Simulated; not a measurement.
# GeF+: energies up the ladder

Wanted for GeF+: energies up the ladder. Charge +1.

Computed with an electronic-structure code (the levels named in each step, unless a step's input says otherwise).

## Step 1: The system as given

Bond lengths: F1–Ge2 1.828 Å.

Structure file:

```xyz
2

F     0.0000    0.0000    0.0000
Ge    0.0000    0.0000    1.8280
```

## Step 2: A rough first relaxation, PBE-D4/def2-SVP

Contents of input.yaml:

```yaml
crystal:
  periodic: [false, false, false]
  atoms:
    - { symbol: F, position_ang: [0.0, 0.0, 0.0] }
    - { symbol: Ge, position_ang: [0.0, 0.0, 1.82797] }
total_charge: 1
basis:
  gaussian: { orbitals: def2-SVP }
hamiltonian:
  xc: pbe
  dispersion: d4
relax:
  f_tol: 0.03
  max_steps: 200
```

The run is started by

```bash
dft run input.yaml --threads 2 --pin off --max-ram 5120MiB --backend cpu --events-out ev --progress --plain --runs-dir out
```

The log of the run, cut to the lines that bear on the results:

```text
Warning: RAYON_NUM_THREADS=2 ignored (pool sized by the plan → 2); use --threads N
[...]
Functional definition: PBE
[...]
499 factors; their error is unknown
[...]
mean field -59206.77261198 eV, -2175.8087616983 hartree, gradient 1.0e-5 eV, S^2 0.000000; 0 other end points of the search recorded, 0 dependent functions left out
[...]
reference -59206.77263450 eV, -2175.8087625260 hartree; 20, 20 occupied and 26, 26 virtual orbitals, 499 factors
relax step   1: F+E_penalty+E_count = -59206.78700578 eV  Δ(F+E_penalty+E_count) = +0.000e0 eV  max|allowed force component| = 2.897e0 eV/Å  Δτ_max = 0.0000 Å  (26 SCF iters, accepted)
[...]
relax step   3: F+E_penalty+E_count = -59206.97650274 eV  Δ(F+E_penalty+E_count) = -3.018e-2 eV  max|allowed force component| = 3.233e-1 eV/Å  Δτ_max = 0.0276 Å  (22 SCF iters, accepted)
[...]
relax step   4: F+E_penalty+E_count = -59206.97802743 eV  Δ(F+E_penalty+E_count) = -1.525e-3 eV  max|allowed force component| = 2.375e-2 eV/Å  Δτ_max = 0.0044 Å  (23 SCF iters, accepted)
499 factors; their error is unknown
mean field -59206.96350904 eV, -2175.8157770359 hartree, gradient 1.3e-5 eV, S^2 0.000000; 1 other end points of the search recorded, 0 dependent functions left out
[...]
reference -59206.96353229 eV, -2175.8157778903 hartree; 20, 20 occupied and 26, 26 virtual orbitals, 499 factors
Total energy: -59206.97805068 eV, -2175.8163114312 hartree
Atom 0 at     0.000000    -0.000000     0.059904 Å, force    -0.000000    -0.000000    -0.023754 eV/Å
Atom 1 at    -0.000000     0.000000     1.768066 Å, force     0.000000     0.000000     0.023754 eV/Å
Dipole moment:    -0.000000     0.000000     0.567790 e Å
```

It took 2.4 s on 2 threads of Intel Xeon Platinum 8259CL at 2.50GHz (Skylake/Cascade Lake), shared host; peak memory 0.11 GiB.

Relaxation path:

| step | energy from step 1 (eV) | largest force component (eV/Å) |
| --- | --- | --- |
| 1 | 0.0000 | 2.8966 |
| 2 | -0.1593 | 1.3357 |
| 3 | -0.1895 | 0.3233 |
| 4 | -0.1910 | 0.0238 |

Step 1 is the start.

Before: Bond lengths: F1–Ge2 1.828 Å.

After: Bond lengths: F1–Ge2 1.708 Å.

## Step 3: Relaxation, PBE0-D4/def2-TZVPP

Contents of input.yaml:

```yaml
crystal:
  periodic: [false, false, false]
  atoms:
    - { symbol: F, position_ang: [0.0, 0.0, 0.05990425] }
    - { symbol: Ge, position_ang: [0.0, 0.0, 1.76806575] }
total_charge: 1
basis:
  gaussian: { orbitals: def2-TZVPP }
hamiltonian:
  xc: pbe0
  dispersion: d4
relax:
  f_tol: 0.002
  max_steps: 150
```

The run is started by

```bash
dft run input.yaml --threads 2 --pin off --max-ram 5120MiB --backend cpu --events-out ev --progress --plain --runs-dir out
```

The log of the run, cut to the lines that bear on the results:

```text
Warning: RAYON_NUM_THREADS=2 ignored (pool sized by the plan → 2); use --threads N
[...]
Functional definition: PBE0
[...]
557 factors; their error is unknown
[...]
mean field -59218.70172919 eV, -2176.2471486698 hartree, gradient 4.8e-5 eV, S^2 0.000000; 0 other end points of the search recorded, 0 dependent functions left out
[...]
reference -59218.70174584 eV, -2176.2471492819 hartree; 20, 20 occupied and 59, 59 virtual orbitals, 557 factors
relax step   1: F+E_penalty+E_count = -59218.71366715 eV  Δ(F+E_penalty+E_count) = +0.000e0 eV  max|allowed force component| = 1.072e0 eV/Å  Δτ_max = 0.0000 Å  (26 SCF iters, accepted)
[...]
relax step   3: F+E_penalty+E_count = -59218.73124385 eV  Δ(F+E_penalty+E_count) = -3.529e-3 eV  max|allowed force component| = 3.015e-2 eV/Å  Δτ_max = 0.0074 Å  (27 SCF iters, accepted)
[...]
relax step   4: F+E_penalty+E_count = -59218.73125617 eV  Δ(F+E_penalty+E_count) = -1.232e-5 eV  max|allowed force component| = 1.258e-3 eV/Å  Δτ_max = 0.0004 Å  (28 SCF iters, accepted)
557 factors; their error is unknown
mean field -59218.71929126 eV, -2176.2477940643 hartree, gradient 1.8e-5 eV, S^2 0.000000; 1 other end points of the search recorded, 0 dependent functions left out
[...]
reference -59218.71930783 eV, -2176.2477946731 hartree; 20, 20 occupied and 59, 59 virtual orbitals, 557 factors
Total energy: -59218.73127273 eV, -2176.2482343752 hartree
Atom 0 at    -0.000000    -0.000000     0.075828 Å, force    -0.000000    -0.000000     0.001258 eV/Å
Atom 1 at     0.000000     0.000000     1.752142 Å, force    -0.000000     0.000000    -0.001258 eV/Å
Dipole moment:    -0.000000     0.000000     0.597937 e Å
```

Run time: 5.3 s. Hardware: 2 threads of Intel Xeon Platinum 8259CL at 2.50GHz (Skylake/Cascade Lake), shared host; peak memory 0.14 GiB.

Step by step:

| step | energy from step 1 (eV) | largest force component (eV/Å) |
| --- | --- | --- |
| 1 | 0.0000 | 1.0720 |
| 2 | -0.0140 | 0.4967 |
| 3 | -0.0176 | 0.0301 |
| 4 | -0.0176 | 0.0013 |

Step 1 is the start.

Before: Bond lengths: F1–Ge2 1.708 Å.

After: Bond lengths: F1–Ge2 1.676 Å.

## Step 4: Frequencies, PBE0-D4/def2-TZVPP

Contents of input.yaml:

```yaml
crystal:
  periodic: [false, false, false]
  atoms:
    - { symbol: F, position_ang: [0.0, 0.0, 0.07582761] }
    - { symbol: Ge, position_ang: [0.0, 0.0, 1.75214239] }
total_charge: 1
basis:
  gaussian: { orbitals: def2-TZVPP }
hamiltonian:
  xc: pbe0
  dispersion: d4
phonons: {}
```

The run is started by

```bash
dft run input.yaml --threads 2 --pin off --max-ram 5120MiB --backend cpu --events-out ev --progress --plain --runs-dir out
```

The log of the run, cut to the lines that bear on the results:

```text
Warning: RAYON_NUM_THREADS=2 ignored (pool sized by the plan → 2); use --threads N
[...]
[... 1 set-up line as earlier in the session ...]
[...]
557 factors; their error is unknown
[...]
mean field -59218.71929126 eV, -2176.2477940643 hartree, gradient 6.5e-5 eV, S^2 0.000000; 0 other end points of the search recorded, 0 dependent functions left out
[...]
reference -59218.71930783 eV, -2176.2477946731 hartree; 20, 20 occupied and 59, 59 virtual orbitals, 557 factors
[...]
557 factors; their error is unknown
mean field -59218.71929126 eV, -2176.2477940643 hartree, gradient 2.4e-6 eV, S^2 0.000000; 0 other end points of the search recorded, 0 dependent functions left out
[...]
reference -59218.71930783 eV, -2176.2477946730 hartree; 20, 20 occupied and 59, 59 virtual orbitals, 557 factors
[...]
557 factors; their error is unknown
[...]
reference -59218.71930783 eV, -2176.2477946730 hartree; 20, 20 occupied and 59, 59 virtual orbitals, 557 factors
[...]
557 factors; their error is unknown
mean field -59218.71917628 eV, -2176.2477898386 hartree, gradient 2.4e-6 eV, S^2 0.000000; 0 other end points of the search recorded, 0 dependent functions left out
[...]
reference -59218.71919285 eV, -2176.2477904476 hartree; 20, 20 occupied and 59, 59 virtual orbitals, 557 factors
[...]
557 factors; their error is unknown
mean field -59218.71917721 eV, -2176.2477898731 hartree, gradient 2.3e-6 eV, S^2 0.000000; 0 other end points of the search recorded, 0 dependent functions left out
[...]
reference -59218.71919377 eV, -2176.2477904816 hartree; 20, 20 occupied and 59, 59 virtual orbitals, 557 factors
Total energy: -59218.73127273 eV, -2176.2482343752 hartree
Atom 0 at     0.000000     0.000000     0.075828 Å, force    -0.000000    -0.000000     0.001262 eV/Å
Atom 1 at     0.000000     0.000000     1.752142 Å, force    -0.000000    -0.000000    -0.001262 eV/Å
Dipole moment:    -0.000000    -0.000000     0.597938 e Å
Vibrations: 813.59 cm⁻¹, zero-point energy 0.050436 eV
```

Wall time 11 s (2 threads of Intel Xeon Platinum 8259CL at 2.50GHz (Skylake/Cascade Lake), shared host); peak memory 0.14 GiB.

Harmonic frequencies (cm⁻¹; negative: imaginary): 814.

## Step 5: Single point, PBE-D4/def2-TZVPP

input.yaml, as its differences from that of step 4:

```diff
@@ -9,4 +9,3 @@
 hamiltonian:
-  xc: pbe0
+  xc: pbe
   dispersion: d4
-phonons: {}
```

The run is started by

```bash
dft run input.yaml --threads 2 --pin off --max-ram 5120MiB --backend cpu --events-out ev --progress --plain --runs-dir out
```

The log of the run:

```text
Warning: RAYON_NUM_THREADS=2 ignored (pool sized by the plan → 2); use --threads N
Engine: dft, x86_64-unknown-linux-gnu
[... 1 set-up line as earlier in the session ...]
  parameter kappa = 0.804
  parameter beta = 0.06672455060314922
  exchange = pbe_x(kappa = kappa, mu = beta*pi^2/3)
  correlation = pbe_c(beta = beta)
514 factors; their error is unknown
mean field evaluation 1: about -59197.4999 eV, gradient 1.2e2 eV
mean field evaluation 2: about -58925.8791 eV, gradient 2.6e2 eV
mean field evaluation 4: about -59217.2968 eV, gradient 1.5e1 eV
mean field evaluation 8: about -59217.5528 eV, gradient 2.2e-1 eV
mean field evaluation 16: about -59217.5403 eV, gradient 3.1e-5 eV
mean field -59217.54026428 eV, -2176.2044656219 hartree, gradient 3.1e-5 eV, S^2 0.000000; 0 other end points of the search recorded, 0 dependent functions left out
reference -59217.54028658 eV, -2176.2044664415 hartree; 20, 20 occupied and 59, 59 virtual orbitals, 514 factors
Total energy: -59217.55483995 eV, -2176.2050012678 hartree
```

It took 0.55 s on 2 threads of Intel Xeon Platinum 8259CL at 2.50GHz (Skylake/Cascade Lake), shared host; peak memory 0.11 GiB.

## Step 6: Single point, r2SCAN-D4/def2-TZVPP

input.yaml, as its differences from that of step 5:

```diff
@@ -9,3 +9,3 @@
 hamiltonian:
-  xc: pbe
+  xc: r2scan
   dispersion: d4
```

The run is started by

```bash
dft run input.yaml --threads 2 --pin off --max-ram 5120MiB --backend cpu --events-out ev --progress --plain --runs-dir out
```

The log of the run:

```text
Warning: RAYON_NUM_THREADS=2 ignored (pool sized by the plan → 2); use --threads N
[... 1 set-up line as earlier in the session ...]
Functional definition: r2SCAN
  parameter k0 = 0.174
  parameter k1 = 0.065
  parameter a1 = 4.9479
  exchange = r2scan_x(k0 = k0, k1 = k1, a1 = a1)
  correlation = r2scan_c
514 factors; their error is unknown
mean field evaluation 1: about -59209.2228 eV, gradient 1.1e2 eV
mean field evaluation 2: about -58959.6585 eV, gradient 2.5e2 eV
mean field evaluation 4: about -59226.7795 eV, gradient 1.6e1 eV
mean field evaluation 8: about -59226.9632 eV, gradient 1.3e-1 eV
mean field evaluation 16: about -59226.9542 eV, gradient 4.3e-5 eV
mean field -59226.95416009 eV, -2176.5504199120 hartree, gradient 4.3e-5 eV, S^2 0.000000; 0 other end points of the search recorded, 0 dependent functions left out
reference -59226.95416646 eV, -2176.5504201459 hartree; 20, 20 occupied and 59, 59 virtual orbitals, 514 factors
Total energy: -59226.95708002 eV, -2176.5505272173 hartree
```

Wall time 1.3 s (2 threads of Intel Xeon Platinum 8259CL at 2.50GHz (Skylake/Cascade Lake), shared host); peak memory 0.12 GiB.

## Step 7: Single point, B3LYP-D4/def2-TZVPP

input.yaml, as its differences from that of step 6:

```diff
@@ -9,3 +9,3 @@
 hamiltonian:
-  xc: r2scan
+  xc: { name: B3LYP }
   dispersion: d4
```

The run is started by

```bash
dft run input.yaml --threads 2 --pin off --max-ram 5120MiB --backend cpu --events-out ev --progress --plain --runs-dir out
```

The log of the run:

```text
Warning: RAYON_NUM_THREADS=2 ignored (pool sized by the plan → 2); use --threads N
[... 1 set-up line as earlier in the session ...]
Functional definition: B3LYP
  parameter a0 = 0.2
  parameter ax = 0.72
  parameter ac = 0.81
  exchange = (1 - a0 - ax)*slater_x + ax*b88_x + a0*exact_x
  correlation = (1 - ac)*vwn_rpa_c + ac*lyp_c
545 factors; their error is unknown
mean field evaluation 1: about -59212.2230 eV, gradient 1.1e2 eV
mean field evaluation 2: about -58980.9022 eV, gradient 2.6e2 eV
mean field evaluation 4: about -59229.5059 eV, gradient 9.9e0 eV
mean field evaluation 8: about -59229.5791 eV, gradient 7.3e-2 eV
mean field -59229.80487619 eV, -2176.6551817964 hartree, gradient 4.3e-5 eV, S^2 0.000000; 0 other end points of the search recorded, 0 dependent functions left out
reference -59229.80502843 eV, -2176.6551873909 hartree; 20, 20 occupied and 59, 59 virtual orbitals, 545 factors
Total energy: -59229.82928046 eV, -2176.6560786365 hartree
```

Run time: 0.72 s. Hardware: 2 threads of Intel Xeon Platinum 8259CL at 2.50GHz (Skylake/Cascade Lake), shared host; peak memory 0.13 GiB.

(Part 1 of 2 ends here.)
